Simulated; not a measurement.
**Ca2W: which structure is lowest**

Aim: relax 2 candidate structures of Ca2W by the same steps and rank them by energy.

Computed with an electronic-structure code (DFT PBE, scalar-relativistic, plane waves, PAW, unless a step's input says otherwise).

### 1 Starting point

It takes space group P6/mmm (No. 191, hexagonal). Conventional cell: a = 4.685 Å, b = 4.685 Å, c = 3.699 Å, α = 90.00°, β = 90.00°, γ = 120.00°. Ca (site symmetry -6m2) has 3 Ca at 2.70 Å as nearest neighbours. Around W (site symmetry 6/mmm) lie 12 Ca at 3.28 Å and 2 W at 3.70 Å.

Structure file:

```
Ca W
1.0
     4.68513    0.00000    0.00000
    -2.34257    4.05745    0.00000
     0.00000    0.00000    3.69879
Ca W
2 1
Direct
  0.33333 0.66667 0.50000
  0.66667 0.33333 0.50000
  0.00000 0.00000 0.00000
```

This is candidate A: ThCu2 type (P6/mmm, No. 191).

### 2 Quick check of gap, pressure and forces (candidate A)

File input.yaml:

```yaml
crystal:
  lattice:
    - [4.6851347719, 0.0, 0.0]
    - [-2.3425673859, 4.0574457326, 0.0]
    - [0.0, 0.0, 3.6987909812]
  atoms:
    - { symbol: Ca, position: [0.3333333333, 0.6666666667, 0.5] }
    - { symbol: Ca, position: [0.6666666667, 0.3333333333, 0.5] }
    - { symbol: W, position: [0.0, 0.0, 0.0] }
basis:
  ecutwfc: 420
kpoints:
  mp_grid: { grid: [6, 6, 6] }
hamiltonian:
  xc: pbe
scf:
  occupations: { method: gaussian, width: 0.1 }
  lower_state_search: "off"
output:
  forces: true
  stress: true
  eigenvalues: true
```

Command:

```
dft run input.yaml --threads 1 --pin off --max-ram 2560MiB --backend cpu --events-out ev --progress --plain --runs-dir out
```

Output (excerpt; [...] marks lines left out):

```text
[...]
SCF converged after 7 iterations
Free energy (F): -14013.780297 eV
[...]
E sigma→0 (E₀):  -14013.770307 eV
Entropy (-TS):   -0.019979 eV (-6.660 meV/atom)
Fermi energy:    10.919255 eV
[...]
--- Forces (eV/Å), atoms counted from 1 ---
  atom   1  Ca    -0.00000000    -0.00000000     0.00000000
  atom   2  Ca    -0.00000000     0.00000000     0.00000000
  atom   3  W      0.00000000     0.00000000     0.00000000
[...]
--- Stress (GPa, compression-positive) ---
       10.530770       0.000000       0.000000
        0.000000      10.530770      -0.000000
        0.000000      -0.000000     -11.694137
  P = ⅓ Tr σ = 3.1225 GPa (31.225 kbar)
--- Band table (eV; the first three rows and the last of 28) ---
  k-point 0: bands = ["-62.5951", "-29.6625", "-29.2019", "-26.8352", "-26.8352", "-26.7051", "-11.2026", "-11.2026", "-10.5150", "-10.1511", "-10.0573", "-10.0573", "5.7209", "9.2946", "10.5569", "10.5569", "11.4804", "11.4804", "12.3925", "12.3925", "14.3047"]
[...]
```

Run time: 4.6 s. Hardware: 1 thread of Intel Xeon Platinum 8259CL at 2.50GHz (Skylake/Cascade Lake), shared host; peak memory 0.41 GiB.

The probe gives pressure 3.1 GPa, largest force 0.00 eV/Å, gap on this mesh none (metal). By this gap the next run takes a mesh of 12×12×12.

### 3 Full relaxation (candidate A)

Changes to input.yaml since step 2:

```diff
@@ -12,3 +12,3 @@
 kpoints:
-  mp_grid: { grid: [6, 6, 6] }
+  mp_grid: { grid: [12, 12, 12] }
 hamiltonian:
@@ -17,3 +17,2 @@
   occupations: { method: gaussian, width: 0.1 }
-  lower_state_search: "off"
 output:
@@ -22 +21,6 @@
   eigenvalues: true
+relax:
+  adjacent_minimum: "off"
+  f_tol: 0.01
+  max_steps: 80
+  cell: { stress_tol: 0.05 }
```

Command:

```
dft run input.yaml --threads 1 --pin off --max-ram 2560MiB --backend cpu --events-out ev --progress --plain --runs-dir out
```

Output:

```text
Warning: RAYON_NUM_THREADS=1 ignored (pool sized by the plan → 1); use --threads N
Engine: dft, x86_64-unknown-linux-gnu
Pseudopotentials: kind: paw
Pseudopotential: Ca, paw, valence charge 10, recommended cutoff 420 eV (normal), Ca.paw
Pseudopotential: W, paw, valence charge 14, recommended cutoff 420 eV (normal), W.paw
Functional definition: PBE
  parameter kappa = 0.804
  parameter beta = 0.06672455060314922
  exchange = pbe_x(kappa = kappa, mu = beta*pi^2/3)
  correlation = pbe_c(beta = beta)
Crystal: 3 atoms, lattice volume = 70.313 Å³
Basis set: ecut = 420 eV, 1339 PW (Γ), exchange–correlation on 64×64×50 points (8 copies of the dense FFT grid, shifted against one another)
Bands: 21, of which v1, the nominal top of the filled ones, is band 17 counted from 1 (16 counted from 0)
Symmetry: 24 space group operations
Space group: P6/mmm (ITA 191), of the structure as read, at distance tolerance 4.1e-5 Å
k-points: 133 of 1728
Non-local potential: Ca, projectors of the file, l = 0: 3, l = 1: 2, l = 2: 2
Non-local potential: W, projectors of the file, l = 0: 3, l = 1: 2, l = 2: 2, l = 3: 1
PAW form: soft (Blöchl's): semilocal exchange-correlation on the pseudo side does not see the compensation charge
PAW one-centre angular grid: Ca, 110 points (default); XC on 64 Gauss nodes
PAW one-centre angular grid: W, 590 points (default); XC on 64 Gauss nodes
Initial density: superposition of atomic densities (neutral atoms: chi_scale 0, normalization atom), corrected by the library's trained network
Initial wavefunctions: pseudopotential atomic-orbital guess
Functional: x = pbe(κ = 0.804, μ = 0.2195149727645171), c = pbe(β = 0.06672455060314922)
SCF iter   1: F=—  HF=-14013.773598 eV  |F-HF|=—  |Δ(HF+E_count)|=         —  Δρ=3.90e-3  dr2=1.90e-2  ethr=1.77e-3  ⟨swp⟩=6.0  Hψ=14822  notcnv=0
preconditioner: auto → Kerker (q_TF=auto, 2.417 Å⁻¹)  [metal: Δε(μ)=0.006 eV  Ē_g=2.659 eV  σ=0.100 eV  W_gap=0.04  n_scr=20 (ndim 8)  ℏωp=14.0 eV  f_vac=0.000  D(μ)=4.86/eV (n_scr^D=58)]
SCF iter   2: F=—  HF=-14013.772023 eV  |F-HF|=—  |Δ(HF+E_count)|=   1.58e-3  Δρ=1.97e-3  dr2=3.78e-3  ethr=5.58e-5  ⟨swp⟩=1.5  Hψ=3996  notcnv=0
SCF iter   3: F=—  HF=-14013.771759 eV  |F-HF|=—  |Δ(HF+E_count)|=   2.64e-4  Δρ=1.16e-3  dr2=1.39e-3  ethr=1.11e-5  ⟨swp⟩=2.0  Hψ=3189  notcnv=0
SCF iter   4: F=—  HF=-14013.771592 eV  |F-HF|=—  |Δ(HF+E_count)|=   1.67e-4  Δρ=1.99e-4  dr2=2.43e-5  ethr=4.10e-6  ⟨swp⟩=2.0  Hψ=3469  notcnv=0
SCF iter   5: F=—  HF=-14013.771578 eV  |F-HF|=—  |Δ(HF+E_count)|=   1.46e-5  Δρ=4.45e-5  dr2=1.48e-6  ethr=7.16e-8  ⟨swp⟩=3.0  Hψ=4998  notcnv=0
SCF iter   6: F=—  HF=-14013.771578 eV  |F-HF|=—  |Δ(HF+E_count)|=   1.16e-7  Δρ=1.29e-5  dr2=1.24e-7  ethr=4.35e-9  ⟨swp⟩=1.9  Hψ=3164  notcnv=0
SCF iter   7: F=-14013.771578 eV  HF=-14013.771578 eV  |F-HF|=5.46e-12  |Δ(HF+E_count)|=   2.28e-8  Δρ=3.40e-6  dr2=9.79e-9  ethr=2.94e-10  ⟨swp⟩=4.5  Hψ=9478  notcnv=0
SCF 1 converged in 7 iterations: F = -14013.771578 eV  dr2 = 9.79e-9
relax step   1: F+E_penalty+E_count = -14013.77157797 eV  Δ(F+E_penalty+E_count) = +0.000e0 eV  max|allowed force component| = 3.701e-17 eV/Å  Δτ_max = 0.0000 Å  P = +3.137 GPa  Ω = 70.313 Å³  (7 SCF iters, dr2 threshold 1.00e-7 eV, accepted)
Crystal: 3 atoms, lattice volume = 71.531 Å³
Basis set: ecut = 420 eV, 1385 PW (Γ), exchange–correlation on 64×64×50 points (8 copies of the dense FFT grid, shifted against one another)
Initial density: handed on by an earlier stage of this run
Initial wavefunctions: those handed on with the density
iter 1 solved again at ethr=2.89e-4 eV; its pass at ethr=3.10e-3 eV (dr2=9.82e-2 eV) is discarded
SCF iter   1: F=—  HF=-14014.356720 eV  |F-HF|=—  |Δ(HF+E_count)|=         —  Δρ=1.23e-2  dr2=9.86e-2  ethr=2.89e-4  ⟨swp⟩=1.0  Hψ=18106  notcnv=0
preconditioner: auto → Kerker (q_TF=auto, 2.410 Å⁻¹)  [metal: Δε(μ)=0.005 eV  Ē_g=2.680 eV  σ=0.100 eV  W_gap=0.03  n_scr=20 (ndim 8)  ℏωp=13.9 eV  f_vac=0.000  D(μ)=5.79/eV (n_scr^D=58)]
SCF iter   2: F=—  HF=-14014.345885 eV  |F-HF|=—  |Δ(HF+E_count)|=   1.08e-2  Δρ=6.16e-3  dr2=1.90e-2  ethr=2.89e-4  ⟨swp⟩=1.0  Hψ=2793  notcnv=0
SCF iter   3: F=—  HF=-14014.343815 eV  |F-HF|=—  |Δ(HF+E_count)|=   2.07e-3  Δρ=1.18e-3  dr2=8.91e-4  ethr=5.60e-5  ⟨swp⟩=1.3  Hψ=2844  notcnv=0
SCF iter   4: F=—  HF=-14014.343784 eV  |F-HF|=—  |Δ(HF+E_count)|=   3.08e-5  Δρ=2.33e-4  dr2=3.30e-5  ethr=2.62e-6  ⟨swp⟩=2.0  Hψ=3118  notcnv=0
SCF iter   5: F=—  HF=-14014.343773 eV  |F-HF|=—  |Δ(HF+E_count)|=   1.12e-5  Δρ=3.84e-5  dr2=1.06e-6  ethr=9.71e-8  ⟨swp⟩=2.0  Hψ=3407  notcnv=0
SCF iter   6: F=-14014.343773 eV  HF=-14014.343773 eV  |F-HF|=2.60e-8  |Δ(HF+E_count)|=   1.75e-7  Δρ=1.11e-5  dr2=7.98e-8  ethr=8.82e-10  ⟨swp⟩=6.1  Hψ=12963  notcnv=0
SCF 2 converged in 6 iterations: F = -14014.343773 eV  dr2 = 7.98e-8
relax step   2: F+E_penalty+E_count = -14014.34377268 eV  Δ(F+E_penalty+E_count) = -5.722e-1 eV  max|allowed force component| = 1.696e-16 eV/Å  Δτ_max = 0.0000 Å  P = +1.683 GPa  Ω = 71.531 Å³  energy of the carried Pulay correction = -9.307e-5 eV  (6 SCF iters, dr2 threshold 3.00e-7 eV, accepted)
Crystal: 3 atoms, lattice volume = 71.306 Å³
Basis set: ecut = 420 eV, 1397 PW (Γ), exchange–correlation on 64×64×50 points (8 copies of the dense FFT grid, shifted against one another)
iter 1 solved again at ethr=1.19e-4 eV; its pass at ethr=3.10e-3 eV (dr2=4.06e-2 eV) is discarded
SCF iter   1: F=—  HF=-14014.825848 eV  |F-HF|=—  |Δ(HF+E_count)|=         —  Δρ=7.66e-3  dr2=4.02e-2  ethr=1.19e-4  ⟨swp⟩=1.0  Hψ=17999  notcnv=0
preconditioner: auto → Kerker (q_TF=auto, 2.411 Å⁻¹)  [metal: Δε(μ)=0.010 eV  Ē_g=2.720 eV  σ=0.100 eV  W_gap=0.06  n_scr=20 (ndim 8)  ℏωp=13.9 eV  f_vac=0.000  D(μ)=4.85/eV (n_scr^D=56)]
SCF iter   2: F=—  HF=-14014.819793 eV  |F-HF|=—  |Δ(HF+E_count)|=   6.05e-3  Δρ=3.90e-3  dr2=9.23e-3  ethr=1.18e-4  ⟨swp⟩=1.0  Hψ=2793  notcnv=0
SCF iter   3: F=—  HF=-14014.818281 eV  |F-HF|=—  |Δ(HF+E_count)|=   1.51e-3  Δρ=8.34e-4  dr2=5.41e-4  ethr=2.72e-5  ⟨swp⟩=1.5  Hψ=2901  notcnv=0
SCF iter   4: F=—  HF=-14014.818229 eV  |F-HF|=—  |Δ(HF+E_count)|=   5.28e-5  Δρ=1.56e-4  dr2=1.40e-5  ethr=1.59e-6  ⟨swp⟩=2.0  Hψ=3284  notcnv=0
SCF iter   5: F=—  HF=-14014.818219 eV  |F-HF|=—  |Δ(HF+E_count)|=   9.69e-6  Δρ=3.46e-5  dr2=9.66e-7  ethr=4.12e-8  ⟨swp⟩=2.2  Hψ=3548  notcnv=0
SCF iter   6: F=-14014.818219 eV  HF=-14014.818219 eV  |F-HF|=6.96e-9  |Δ(HF+E_count)|=   5.44e-8  Δρ=7.45e-6  dr2=3.19e-8  ethr=8.82e-10  ⟨swp⟩=5.5  Hψ=12743  notcnv=0
SCF 3 converged in 6 iterations: F = -14014.818219 eV  dr2 = 3.19e-8
relax step   3: F+E_penalty+E_count = -14014.81821901 eV  Δ(F+E_penalty+E_count) = -4.744e-1 eV  max|allowed force component| = 6.168e-17 eV/Å  Δτ_max = 0.0000 Å  P = +1.157 GPa  Ω = 71.306 Å³  energy of the carried Pulay correction = -5.734e-5 eV  (6 SCF iters, dr2 threshold 3.00e-7 eV, accepted)
[... from here on, the SCF cycles and remarks between the steps are left out ...]
relax step   4: F+E_penalty+E_count = -14015.20216294 eV  Δ(F+E_penalty+E_count) = -3.839e-1 eV  max|allowed force component| = 3.392e-17 eV/Å  Δτ_max = 0.0000 Å  P = +1.195 GPa  Ω = 70.497 Å³  energy of the carried Pulay correction = +3.038e-5 eV  (6 SCF iters, dr2 threshold 3.00e-7 eV, accepted)
relax step   5: F+E_penalty+E_count = -14015.51093761 eV  Δ(F+E_penalty+E_count) = -3.088e-1 eV  max|allowed force component| = 7.517e-17 eV/Å  Δτ_max = 0.0000 Å  P = +1.145 GPa  Ω = 69.726 Å³  energy of the carried Pulay correction = +1.163e-4 eV  (6 SCF iters, dr2 threshold 3.00e-7 eV, accepted)
relax step   6: F+E_penalty+E_count = -14015.64717339 eV  Δ(F+E_penalty+E_count) = -1.362e-1 eV  max|allowed force component| = 4.163e-17 eV/Å  Δτ_max = 0.0000 Å  P = +1.607 GPa  Ω = 68.906 Å³  energy of the carried Pulay correction = +2.076e-4 eV  (6 SCF iters, dr2 threshold 3.00e-7 eV, accepted)
relax step   7: F+E_penalty+E_count = -14015.65510787 eV  Δ(F+E_penalty+E_count) = -7.934e-3 eV  max|allowed force component| = 4.474e-17 eV/Å  Δτ_max = 0.0000 Å  P = +0.404 GPa  Ω = 70.221 Å³  energy of the carried Pulay correction = +8.595e-5 eV  (5 SCF iters, dr2 threshold 3.00e-7 eV, accepted)
relax step   8: F+E_penalty+E_count = -14015.65581590 eV  Δ(F+E_penalty+E_count) = -7.080e-4 eV  max|allowed force component| = 1.850e-17 eV/Å  Δτ_max = 0.0000 Å  P = -0.075 GPa  Ω = 70.777 Å³  energy of the carried Pulay correction = +3.642e-5 eV  (5 SCF iters, dr2 threshold 3.00e-7 eV, accepted)
relax step   9: F+E_penalty+E_count = -14015.65587145 eV  Δ(F+E_penalty+E_count) = -5.555e-5 eV  max|allowed force component| = 3.701e-17 eV/Å  Δτ_max = 0.0000 Å  P = +0.000 GPa  Ω = 70.689 Å³  energy of the carried Pulay correction = +4.417e-5 eV  (4 SCF iters, dr2 threshold 4.19e-8 eV, accepted)
relax step  10: F+E_penalty+E_count = -14015.66242041 eV  Δ(F+E_penalty+E_count) = -6.549e-3 eV  max|allowed force component| = 5.243e-17 eV/Å  Δτ_max = 0.0000 Å  P = +0.182 GPa  Ω = 70.689 Å³  stress off target by 2.76e-1 GPa  SCF on the basis re-selected at this cell (its energy is not comparable with the rows above)  (7 SCF iters)
relax step  11: F+E_penalty+E_count = -14015.66261485 eV  Δ(F+E_penalty+E_count) = -1.944e-4 eV  max|allowed force component| = 4.626e-17 eV/Å  Δτ_max = 0.0000 Å  P = +0.012 GPa  Ω = 70.903 Å³  energy of the carried Pulay correction = -2.004e-5 eV  (4 SCF iters, dr2 threshold 1.90e-7 eV, accepted)
Basis set: ecut = 420 eV, 1383 PW (Γ), exchange–correlation on 80×80×40 points (8 copies of the dense FFT grid, shifted against one another)
iter 1 solved again at ethr=1.64e-6 eV; its pass at ethr=3.10e-3 eV (dr2=5.58e-4 eV) is discarded
SCF iter   1: F=—  HF=-14015.662651 eV  |F-HF|=—  |Δ(HF+E_count)|=         —  Δρ=2.80e-5  dr2=1.72e-7  ethr=1.64e-6  ⟨swp⟩=2.2  Hψ=21533  notcnv=0
eigensolver tolerance schedule: the retry pair's looser diagonalisation over-reported the residual by 3234.33 of it (diagonalisation noise at an unbounded share of the residual, at the tolerance the schedule requests for it); recorded, not acted on — ethr = c·dr2/N_el stays at c = 1.0e-1
preconditioner: auto → Kerker (q_TF=auto, 2.414 Å⁻¹)  [metal: Δε(μ)=0.014 eV  Ē_g=2.946 eV  σ=0.100 eV  W_gap=0.08  n_scr=14 (ndim 8)  ℏωp=13.9 eV  f_vac=0.000  D(μ)=4.10/eV (n_scr^D=44)]
SCF iter   2: F=—  HF=-14015.662635 eV  |F-HF|=—  |Δ(HF+E_count)|=   1.66e-5  Δρ=1.50e-5  dr2=8.16e-8  ethr=5.07e-10  ⟨swp⟩=2.9  Hψ=5365  notcnv=0
SCF iter   3: F=—  HF=-14015.662635 eV  |F-HF|=—  |Δ(HF+E_count)|=   4.71e-7  Δρ=3.38e-6  dr2=1.03e-8  ethr=2.40e-10  ⟨swp⟩=2.0  Hψ=3449  notcnv=0
SCF iter   4: F=—  HF=-14015.662635 eV  |F-HF|=—  |Δ(HF+E_count)|=   6.46e-9  Δρ=1.57e-6  dr2=1.09e-9  ethr=3.04e-11  ⟨swp⟩=2.0  Hψ=3338  notcnv=0
SCF iter   5: F=—  HF=-14015.662635 eV  |F-HF|=—  |Δ(HF+E_count)|=   5.49e-9  Δρ=3.82e-7  dr2=6.10e-11  ethr=3.21e-12  ⟨swp⟩=2.1  Hψ=3529  notcnv=0
SCF iter   6: F=-14015.662635 eV  HF=-14015.662635 eV  |F-HF|=9.09e-12  |Δ(HF+E_count)|=  2.35e-10  Δρ=9.72e-8  dr2=5.30e-12  ethr=1.00e-12  ⟨swp⟩=5.5  Hψ=12005  notcnv=0
SCF 12 converged in 6 iterations: F = -14015.662635 eV  dr2 = 5.30e-12
relax step  12: F+E_penalty+E_count = -14015.66263517 eV  Δ(F+E_penalty+E_count) = -2.032e-5 eV  max|allowed force component| = 5.551e-17 eV/Å  Δτ_max = 0.0000 Å  P = +0.011 GPa  Ω = 70.903 Å³  stress off target by 1.71e-2 GPa  SCF on the basis re-selected at this cell (its energy is not comparable with the rows above)  (6 SCF iters)
basis re-selected at this cell: Δ(F+E_penalty+E_count) = -2.032e-5 eV, ΔP = -0.000 GPa vs the last step (what re-selecting the basis moved, of the pressure what is left beyond the Pulay correction that the steps carried, after the strain that the cell walked since its last selection, with what the two solves' SCF thresholds leave and, on support functions, any second-order correction that the steps lacked; it is no measure of the basis error at this ecutwfc). The dense FFT grid was sized anew with the basis: this SCF ran on 40×40×20 points, the steps before it on 36×36×20, so part of this shift can come from that change (see relax.cell in the input reference). This SCF's stress stands 1.71e-2 GPa from its target on what of the cell is left free (relax.cell.stress_tol is 5.00e-2 GPa) and its largest allowed force component is 5.55e-17 eV/Å (relax.f_tol is 1.00e-2 eV/Å): within both
SCF converged after 6 iterations
Free energy (F): -14015.662635 eV
Harris-Foulkes:  -14015.662635 eV  (|F-HF|=9.09e-12)
Internal energy: -14015.642152 eV  (E = F + TS)
E sigma→0 (E₀):  -14015.652393 eV
Entropy (-TS):   -0.020484 eV (-6.828 meV/atom)
Fermi energy:    10.943987 eV
--- Per-component energies (eV) ---
  E_band       = -436.114385
  E_kinetic    = 1005.410387
  E_local      = -2301.937111  (includes V_loc(G=0)·N_el)
  E_nonlocal   = 131.852594
  E_hartree    = 780.866378
  E_xc         = -539.451593
  E_vxc        = -578.732058  (∫ρ·V_xc dr)
  E_paw        = -10279.608530  (= ΣΔE_a)
  E_vpaw       = -254.440918  (= ΣTr[D̂ρ^β])
  E_aug_tail   = -0.000075  (compensation charges beyond the density's cutoff)
  E_ewald      = -2812.774201
  E_smearing   = -0.020484  (= −TS)
  E_closure    = 0.000000  (closes the sum)
  Σ components = -14015.662635   (vs F -14015.662635, Δ=0.00e0)
--- Forces (eV/Å), atoms counted from 1 ---
  atom   1  Ca     0.00000000     0.00000000     0.00000000
  atom   2  Ca     0.00000000    -0.00000000    -0.00000000
  atom   3  W      0.00000000     0.00000000     0.00000000
  max |Σ_I F_I| component: 1.39e-17 eV/Å
--- Stress (GPa, compression-positive) ---
        0.017148       0.000000      -0.000000
        0.000000       0.017148      -0.000000
       -0.000000      -0.000000      -0.001169
  P = ⅓ Tr σ = 0.0110 GPa (0.110 kbar)
--- Band table (eV; the first three rows and the last of 133) ---
  k-point 0: bands = ["-62.3821", "-29.7934", "-29.6764", "-26.5892", "-26.5892", "-26.2318", "-10.9512", "-10.9512", "-10.5181", "-10.5181", "-10.2745", "-10.2004", "5.4751", "8.7345", "10.2303", "10.2303", "11.2132", "11.2132", "12.4167", "12.4472", "13.8032"]
  k-point 1: bands = ["-62.3794", "-29.7795", "-29.6632", "-26.5845", "-26.5845", "-26.2774", "-10.9372", "-10.9372", "-10.5074", "-10.5074", "-10.3736", "-10.2921", "5.6733", "8.9849", "10.2338", "10.2338", "11.0793", "11.0793", "12.6666", "12.7174", "13.7647"]
  k-point 2: bands = ["-62.3720", "-29.7413", "-29.6266", "-26.5717", "-26.5717", "-26.4009", "-10.8986", "-10.8986", "-10.6376", "-10.5373", "-10.4782", "-10.4782", "6.2294", "9.6987", "10.2301", "10.2301", "10.7069", "10.7069", "13.2698", "13.5781", "13.6882"]
  k-point 132: bands = ["-62.3417", "-29.5267", "-29.5267", "-26.8871", "-26.5188", "-26.5188", "-11.5523", "-11.5523", "-10.7891", "-10.5485", "-10.5485", "-10.2986", "9.1029", "9.2720", "9.2720", "11.3444", "11.3444", "11.6854", "11.6854", "12.2266", "14.0660"]
--- Relaxed structure (10 steps of the walk, 10 accepted, 2 SCFs on fresh bases) ---
  F+E_penalty+E_count = -14015.66263517 eV   max|allowed force component| = 5.551e-17 eV/Å   (the final SCF, on the basis selected at the relaxed cell)
  cell:  # Å, volume = 70.9034 Å³
    - [5.389013274414826, -3.3204520737372874e-11, 3.0002936674082274e-34]
    - [-2.6945066371786575, 4.667022396991403, -2.4150489293232702e-33]
    - [2.3686531332994704e-34, -2.0648183101286086e-33, 2.8191472715911012]
  atoms:
    - { symbol: Ca, position: [0.33333333333333337, 0.6666666666666665, 0.5] }
    - { symbol: Ca, position: [0.6666666666666667, 0.3333333333333333, 0.5] }
    - { symbol: W, position: [-2.076192040874781e-34, 2.4590315509885e-34, 0.0] }
```

Wall time 2.8 min (1 thread of Intel Xeon Platinum 8259CL at 2.50GHz (Skylake/Cascade Lake), shared host); peak memory 0.49 GiB.

Relaxation path:

```
step  E - E(step 1) (eV/cell)  largest force component (eV/Å)  pressure (GPa)  volume (Å³)
   1                   0.0000                          0.0000            3.14        70.31
   2                  -0.5722                          0.0000            1.68        71.53
   3                  -1.0466                          0.0000            1.16        71.31
   4                  -1.4306                          0.0000            1.19        70.50
   5                  -1.7394                          0.0000            1.15        69.73
   6                  -1.8756                          0.0000            1.61        68.91
   7                  -1.8835                          0.0000            0.40        70.22
   8                  -1.8842                          0.0000           -0.08        70.78
   9                  -1.8843                          0.0000            0.00        70.69
  10                  -1.8908                          0.0000            0.18        70.69
  11                  -1.8910                          0.0000            0.01        70.90
  12                  -1.8911                          0.0000            0.01        70.90
```

Step 1 is the start. Steps 10, 12 each repeat the geometry before them on a plane-wave basis chosen anew, so the energy can jump there without any move.

|  | before | after | change |
| --- | --- | --- | --- |
| a (Å) | 4.685 | 5.389 | +15.0 % |
| b (Å) | 4.685 | 5.389 | +15.0 % |
| c (Å) | 3.699 | 2.819 | -23.8 % |
| volume (Å³/atom) | 23.44 | 23.63 | +0.8 % |
| shortest distance (Å) | 2.705 | 2.819 | +4.2 % |
| space group (0.01 Å) | P6/mmm | P6/mmm | same |

Forces and stress were held to the start's 24 operations: a distortion of lower symmetry was not tested.

(Part 1 of 2 ends here.)
